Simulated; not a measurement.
# Filling a parabolic well with ω = 0.771 hartree*, with a point charge of +1 at the centre, 27 to 32 electrons, part 2 of 2

a radial solver, non-relativistic spin-polarised Kohn-Sham, LDA (Slater exchange, Perdew-Wang correlation), spherically averaged shells.

## Step 6: Electron number 31

Candidate: add 1f down. Settings of this run:

```ini
kind = parabolic
xc = PW
omega = 0.771  # hartree
z = 1  # e
electrons = 31
background = 0  # e
configuration = 1s2 1p6 1d10 2s2 1f(up 7, down 4)
```

From the run's result record (rounded, not every field):

```text
{
  "status": "converged",
  "energy_total [hartree]": 229.442615,
  "energy_kinetic [hartree]": 21.78346,
  "energy_external [hartree]": 71.06652,
  "energy_hartree [hartree]": 148.9443,
  "energy_xc [hartree]": -12.35171,
  "energy_background [hartree]": 0.0,
  "orbitals [level, occupation, hartree, mean radius in bohr]": [
    ["1s up", 1, 11.2847, 1.60938],
    ["1p up", 3, 11.725, 2.57057],
    ["1d up", 5, 12.0692, 2.98383],
    ["2s up", 1, 11.9361, 2.54125],
    ["1f up", 7, 12.4379, 3.26865],
    ["1s down", 1, 11.2916, 1.58578],
    ["1p down", 3, 11.7436, 2.55466],
    ["1d down", 5, 12.0918, 2.97821],
    ["2s down", 1, 11.9534, 2.55273],
    ["1f down", 4, 12.4619, 3.26879]
  ],
  "r2_mean [bohr^2]": 9.123496,
  "mag [bohr magneton]": 3,
  "err": 5.2e-10
}
```

Candidate: add 2p up. Changed: configuration = 1s2 1p6 1d10 2s2 1f(up 7, down 3) 2p(up 1, down 0).

Result:

```text
{
  "status": "converged",
  "energy_total [hartree]": 229.488626,
  "energy_kinetic [hartree]": 21.79188,
  "energy_external [hartree]": 71.02498,
  "energy_hartree [hartree]": 149.0179,
  "energy_xc [hartree]": -12.34613,
  "energy_background [hartree]": 0.0,
  "orbitals [level, occupation, hartree, mean radius in bohr]": [
    ["1s up", 1, 11.3062, 1.66386],
    ["1p up", 3, 11.7235, 2.5935],
    ["1d up", 5, 12.0621, 2.99361],
    ["2s up", 1, 11.944, 2.5244],
    ["1f up", 7, 12.4285, 3.27261],
    ["2p up", 1, 12.5115, 2.77881],
    ["1s down", 1, 11.3337, 1.64934],
    ["1p down", 3, 11.7571, 2.58494],
    ["1d down", 5, 12.0979, 2.98879],
    ["2s down", 1, 11.976, 2.52466],
    ["1f down", 3, 12.4654, 3.27192]
  ],
  "r2_mean [bohr^2]": 9.125199,
  "mag [bohr magneton]": 5,
  "err": 8.6e-10
}
```

Candidate: add 2p down. Changed: configuration = 1s2 1p6 1d10 2s2 1f(up 7, down 3) 2p(up 0, down 1).

Result:

```text
{
  "status": "converged",
  "energy_total [hartree]": 229.507445,
  "energy_kinetic [hartree]": 21.7922,
  "energy_external [hartree]": 71.03322,
  "energy_hartree [hartree]": 149.0103,
  "energy_xc [hartree]": -12.32827,
  "energy_background [hartree]": 0.0,
  "orbitals [level, occupation, hartree, mean radius in bohr]": [
    ["1s up", 1, 11.3227, 1.68421],
    ["1p up", 3, 11.7309, 2.6051],
    ["1d up", 5, 12.0668, 2.99578],
    ["2s up", 1, 11.953, 2.50626],
    ["1f up", 7, 12.4327, 3.27155],
    ["1s down", 1, 11.3156, 1.63007],
    ["1p down", 3, 11.7483, 2.57257],
    ["1d down", 5, 12.092, 2.98655],
    ["2s down", 1, 11.9663, 2.54239],
    ["1f down", 3, 12.46, 3.27326],
    ["2p down", 1, 12.5296, 2.78902]
  ],
  "r2_mean [bohr^2]": 9.126039,
  "mag [bohr magneton]": 3,
  "err": 2.7e-10
}
```

Candidate: move 1f down to 2p up: the same state as a run above.

Candidate: move 1f down to 2p down: the same state as a run above.

Candidate: move 1f up to 1f down. Changed: configuration = 1s2 1p6 1d10 2s2 1f(up 6, down 5).

Result:

```text
{
  "status": "converged",
  "energy_total [hartree]": 229.458532,
  "energy_kinetic [hartree]": 21.78129,
  "energy_external [hartree]": 71.0726,
  "energy_hartree [hartree]": 148.9397,
  "energy_xc [hartree]": -12.33507,
  "energy_background [hartree]": 0.0,
  "orbitals [level, occupation, hartree, mean radius in bohr]": [
    ["1s up", 1, 11.2867, 1.60152],
    ["1p up", 3, 11.7308, 2.56548],
    ["1d up", 5, 12.0763, 2.98206],
    ["2s up", 1, 11.9414, 2.54514],
    ["1f up", 6, 12.4454, 3.2687],
    ["1s down", 1, 11.289, 1.59367],
    ["1p down", 3, 11.737, 2.5602],
    ["1d down", 5, 12.0838, 2.9802],
    ["2s down", 1, 11.9472, 2.54897],
    ["1f down", 5, 12.4534, 3.26875]
  ],
  "r2_mean [bohr^2]": 9.124114,
  "mag [bohr magneton]": 1,
  "err": 9.5e-10
}
```

Candidate: move 1f up to 2p up. Changed: configuration = 1s2 1p6 1d10 2s2 1f(up 6, down 4) 2p(up 1, down 0).

Result:

```text
{
  "status": "converged",
  "energy_total [hartree]": 229.517404,
  "energy_kinetic [hartree]": 21.78871,
  "energy_external [hartree]": 71.03622,
  "energy_hartree [hartree]": 149.009,
  "energy_xc [hartree]": -12.31652,
  "energy_background [hartree]": 0.0,
  "orbitals [level, occupation, hartree, mean radius in bohr]": [
    ["1s up", 1, 11.3081, 1.65545],
    ["1p up", 3, 11.7291, 2.58854],
    ["1d up", 5, 12.0689, 2.99195],
    ["2s up", 1, 11.9489, 2.52891],
    ["1f up", 6, 12.4357, 3.27273],
    ["2p up", 1, 12.5155, 2.78104],
    ["1s down", 1, 11.3305, 1.6582],
    ["1p down", 3, 11.7499, 2.59039],
    ["1d down", 5, 12.0893, 2.99075],
    ["2s down", 1, 11.9695, 2.52011],
    ["1f down", 4, 12.4564, 3.27188]
  ],
  "r2_mean [bohr^2]": 9.126345,
  "mag [bohr magneton]": 3,
  "err": 8.1e-10
}
```

| candidate | configuration | above the lowest (hartree*) |
| --- | --- | --- |
| add 1f down | 1s2 1p6 1d10 2s2 1f(up 7, down 4) | lowest |
| add 2p up | 1s2 1p6 1d10 2s2 1f(up 7, down 3) 2p(up 1, down 0) | 0.0460 |
| add 2p down | 1s2 1p6 1d10 2s2 1f(up 7, down 3) 2p(up 0, down 1) | 0.0648 |
| move 1f down to 2p up | 1s2 1p6 1d10 2s2 1f(up 7, down 3) 2p(up 1, down 0) | 0.0460 |
| move 1f down to 2p down | 1s2 1p6 1d10 2s2 1f(up 7, down 3) 2p(up 0, down 1) | 0.0648 |
| move 1f up to 1f down | 1s2 1p6 1d10 2s2 1f(up 6, down 5) | 0.0159 |
| move 1f up to 2p up | 1s2 1p6 1d10 2s2 1f(up 6, down 4) 2p(up 1, down 0) | 0.0748 |

The series goes on from 1s2 1p6 1d10 2s2 1f(up 7, down 4).

## Step 7: N = 32

Candidate: add 1f down. Settings of this run:

```ini
kind = parabolic
xc = PW
omega = 0.771  # hartree
z = 1  # e
electrons = 32
background = 0  # e
configuration = 1s2 1p6 1d10 2s2 1f(up 7, down 5)
```

From the run's result record (rounded, not every field):

```text
{
  "status": "converged",
  "energy_total [hartree]": 242.02819,
  "energy_kinetic [hartree]": 22.42995,
  "energy_external [hartree]": 75.23582,
  "energy_hartree [hartree]": 157.1202,
  "energy_xc [hartree]": -12.75778,
  "energy_background [hartree]": 0.0,
  "orbitals [level, occupation, hartree, mean radius in bohr]": [
    ["1s up", 1, 11.5462, 1.60243],
    ["1p up", 3, 11.9882, 2.58148],
    ["1d up", 5, 12.3294, 3.00221],
    ["2s up", 1, 12.1932, 2.56564],
    ["1f up", 7, 12.6936, 3.29015],
    ["1s down", 1, 11.5505, 1.58708],
    ["1p down", 3, 12.0003, 2.571],
    ["1d down", 5, 12.344, 2.99858],
    ["2s down", 1, 12.2044, 2.5731],
    ["1f down", 5, 12.709, 3.29031]
  ],
  "r2_mean [bohr^2]": 9.303332,
  "mag [bohr magneton]": 2,
  "err": 6.8e-10
}
```

Candidate: add 2p up. Changed: configuration = 1s2 1p6 1d10 2s2 1f(up 7, down 4) 2p(up 1, down 0).

Result:

```text
{
  "status": "converged",
  "energy_total [hartree]": 242.077503,
  "energy_kinetic [hartree]": 22.43835,
  "energy_external [hartree]": 75.19652,
  "energy_hartree [hartree]": 157.1874,
  "energy_xc [hartree]": -12.74475,
  "energy_background [hartree]": 0.0,
  "orbitals [level, occupation, hartree, mean radius in bohr]": [
    ["1s up", 1, 11.5678, 1.65672],
    ["1p up", 3, 11.9868, 2.60473],
    ["1d up", 5, 12.3223, 3.01201],
    ["2s up", 1, 12.2006, 2.54905],
    ["1f up", 7, 12.6842, 3.29404],
    ["2p up", 1, 12.7618, 2.79432],
    ["1s down", 1, 11.5924, 1.65146],
    ["1p down", 3, 12.0133, 2.60191],
    ["1d down", 5, 12.3496, 3.0093],
    ["2s down", 1, 12.2263, 2.54457],
    ["1f down", 4, 12.7121, 3.29344]
  ],
  "r2_mean [bohr^2]": 9.30515,
  "mag [bohr magneton]": 4,
  "err": 7.4e-10
}
```

Candidate: add 2p down. Changed: configuration = 1s2 1p6 1d10 2s2 1f(up 7, down 4) 2p(up 0, down 1).

Result:

```text
{
  "status": "converged",
  "energy_total [hartree]": 242.091159,
  "energy_kinetic [hartree]": 22.43862,
  "energy_external [hartree]": 75.20248,
  "energy_hartree [hartree]": 157.1819,
  "energy_xc [hartree]": -12.73182,
  "energy_background [hartree]": 0.0,
  "orbitals [level, occupation, hartree, mean radius in bohr]": [
    ["1s up", 1, 11.5845, 1.67704],
    ["1p up", 3, 11.9943, 2.6168],
    ["1d up", 5, 12.327, 3.01434],
    ["2s up", 1, 12.2095, 2.53102],
    ["1f up", 7, 12.6884, 3.29304],
    ["1s down", 1, 11.5745, 1.63196],
    ["1p down", 3, 12.0048, 2.58924],
    ["1d down", 5, 12.3441, 3.00689],
    ["2s down", 1, 12.2169, 2.56223],
    ["1f down", 4, 12.7071, 3.29461],
    ["2p down", 1, 12.7749, 2.80193]
  ],
  "r2_mean [bohr^2]": 9.305741,
  "mag [bohr magneton]": 2,
  "err": 3.8e-10
}
```

Candidate: move 1f down to 2p up: the same state as a run above.

Candidate: move 1f down to 2p down: the same state as a run above.

Candidate: move 1f up to 1f down. Changed: configuration = 1s2 1p6 1d10 2s2 1f(up 6, down 6).

Result:

```text
{
  "status": "converged",
  "energy_total [hartree]": 242.035906,
  "energy_kinetic [hartree]": 22.42891,
  "energy_external [hartree]": 75.23876,
  "energy_hartree [hartree]": 157.1179,
  "energy_xc [hartree]": -12.74972,
  "energy_background [hartree]": 0.0,
  "orbitals [level, occupation, hartree, mean radius in bohr]": [
    ["1s up", 1, 11.5482, 1.59476],
    ["1p up", 3, 11.9941, 2.57635],
    ["1d up", 5, 12.3365, 3.00044],
    ["2s up", 1, 12.1986, 2.5694],
    ["1f up", 6, 12.7011, 3.29023],
    ["1s down", 1, 11.5482, 1.59476],
    ["1p down", 3, 11.9941, 2.57635],
    ["1d down", 5, 12.3365, 3.00044],
    ["2s down", 1, 12.1986, 2.5694],
    ["1f down", 6, 12.7011, 3.29023]
  ],
  "r2_mean [bohr^2]": 9.303623,
  "mag [bohr magneton]": 0,
  "err": 1.9e-10
}
```

Candidate: move 1f up to 2p up. Changed: configuration = 1s2 1p6 1d10 2s2 1f(up 6, down 5) 2p(up 1, down 0).

Result:

```text
{
  "status": "converged",
  "energy_total [hartree]": 242.097596,
  "energy_kinetic [hartree]": 22.43637,
  "energy_external [hartree]": 75.20443,
  "energy_hartree [hartree]": 157.181,
  "energy_xc [hartree]": -12.72421,
  "energy_background [hartree]": 0.0,
  "orbitals [level, occupation, hartree, mean radius in bohr]": [
    ["1s up", 1, 11.5697, 1.64849],
    ["1p up", 3, 11.9924, 2.59975],
    ["1d up", 5, 12.3291, 3.01037],
    ["2s up", 1, 12.2056, 2.55346],
    ["1f up", 6, 12.6914, 3.2942],
    ["2p up", 1, 12.7658, 2.79664],
    ["1s down", 1, 11.5895, 1.66006],
    ["1p down", 3, 12.0066, 2.60712],
    ["1d down", 5, 12.3416, 3.0111],
    ["2s down", 1, 12.2202, 2.54008],
    ["1f down", 5, 12.7037, 3.29333]
  ],
  "r2_mean [bohr^2]": 9.305933,
  "mag [bohr magneton]": 2,
  "err": 1.6e-10
}
```

| candidate | configuration | above the lowest (hartree*) |
| --- | --- | --- |
| add 1f down | 1s2 1p6 1d10 2s2 1f(up 7, down 5) | lowest |
| add 2p up | 1s2 1p6 1d10 2s2 1f(up 7, down 4) 2p(up 1, down 0) | 0.0493 |
| add 2p down | 1s2 1p6 1d10 2s2 1f(up 7, down 4) 2p(up 0, down 1) | 0.0630 |
| move 1f down to 2p up | 1s2 1p6 1d10 2s2 1f(up 7, down 4) 2p(up 1, down 0) | 0.0493 |
| move 1f down to 2p down | 1s2 1p6 1d10 2s2 1f(up 7, down 4) 2p(up 0, down 1) | 0.0630 |
| move 1f up to 1f down | 1s2 1p6 1d10 2s2 1f(up 6, down 6) | 0.00772 |
| move 1f up to 2p up | 1s2 1p6 1d10 2s2 1f(up 6, down 5) 2p(up 1, down 0) | 0.0694 |

Kept: 1s2 1p6 1d10 2s2 1f(up 7, down 5).

From the same record, its empty bound levels (hartree) and its density (bohr, e/bohr³):

```text
empty: [["2p up", 12.758], ["1g up", 13.089], ["2d up", 13.238], ["2p down", 12.767], ["1g down", 13.105], ["2d down", 13.248]]
r: [0.122, 0.4286, 0.7352, 1.042, 1.348, 1.655, 1.961, 2.268, 2.575, 2.881, 3.188, 3.494, 3.801, 4.108, 4.414, 4.721, 5.027, 5.334, 5.64, 5.947]
n: [0.7676, 0.4204, 0.2409, 0.1545, 0.1221, 0.1201, 0.1321, 0.1452, 0.1499, 0.1407, 0.1177, 0.08629, 0.05444, 0.02918, 0.01319, 0.004975, 0.001574, 0.0004135, 9.142e-05, 1.681e-05]
```

## Step 8: Trends over these counts

| N | configuration | unpaired | chemical potential (hartree*) | addition energy (hartree*) | rms radius (bohr*) |
| --- | --- | --- | --- | --- | --- |
| 27 | 1s2 1p6 1d10 2s2 1f(up 7, down 0) | 7 | 11.26 | 0.321 | 2.89 |
| 28 | 1s2 1p6 1d10 2s2 1f(up 7, down 1) | 6 | 11.59 | 0.252 | 2.93 |
| 29 | 1s2 1p6 1d10 2s2 1f(up 7, down 2) | 5 | 11.84 | 0.251 | 2.96 |
| 30 | 1s2 1p6 1d10 2s2 1f(up 7, down 3) | 4 | 12.09 | 0.249 | 2.99 |
| 31 | 1s2 1p6 1d10 2s2 1f(up 7, down 4) | 3 | 12.34 | 0.248 | 3.02 |
| 32 | 1s2 1p6 1d10 2s2 1f(up 7, down 5) | 2 | 12.59 | - | 3.05 |

Chemical potential E(N) - E(N-1); addition energy E(N+1) + E(N-1) - 2E(N).

Density of N = 32:

r (bohr*), 4πr² × density and a bar:
```
     0.12       0.14 
     0.58       1.34 ###
     1.04       2.11 ####
     1.50       3.36 #######
     1.96       6.38 #############
     2.42      10.98 ######################
     2.88      14.68 ##############################
     3.34      14.39 #############################
     3.80       9.88 ####################
     4.26       4.57 #########
     4.72       1.39 ###
     5.18       0.28 #
     5.64       0.04 
     6.10       0.00
```

## Step 9: Results

The summary covers parts 1 to 2.

| quantity | value |
| --- | --- |
| closed shells at N | none in this range |
| largest addition energy | 0.321 hartree* at N = 27 (of N = 27 to 31) |
| most unpaired electrons | 7 at N = 27 |
| configuration at N = 32 | 1s2 1p6 1d10 2s2 1f(up 7, down 5) |

What this shows: No closed-shell configuration falls in this range; the second difference peaks at N = 27, where a shell is half full. The largest moment in range is 7, first at N = 27: exchange favours parallel spins in open shells. The model keeps every shell spherical, so real clusters and dots, which can deform, may order levels otherwise.
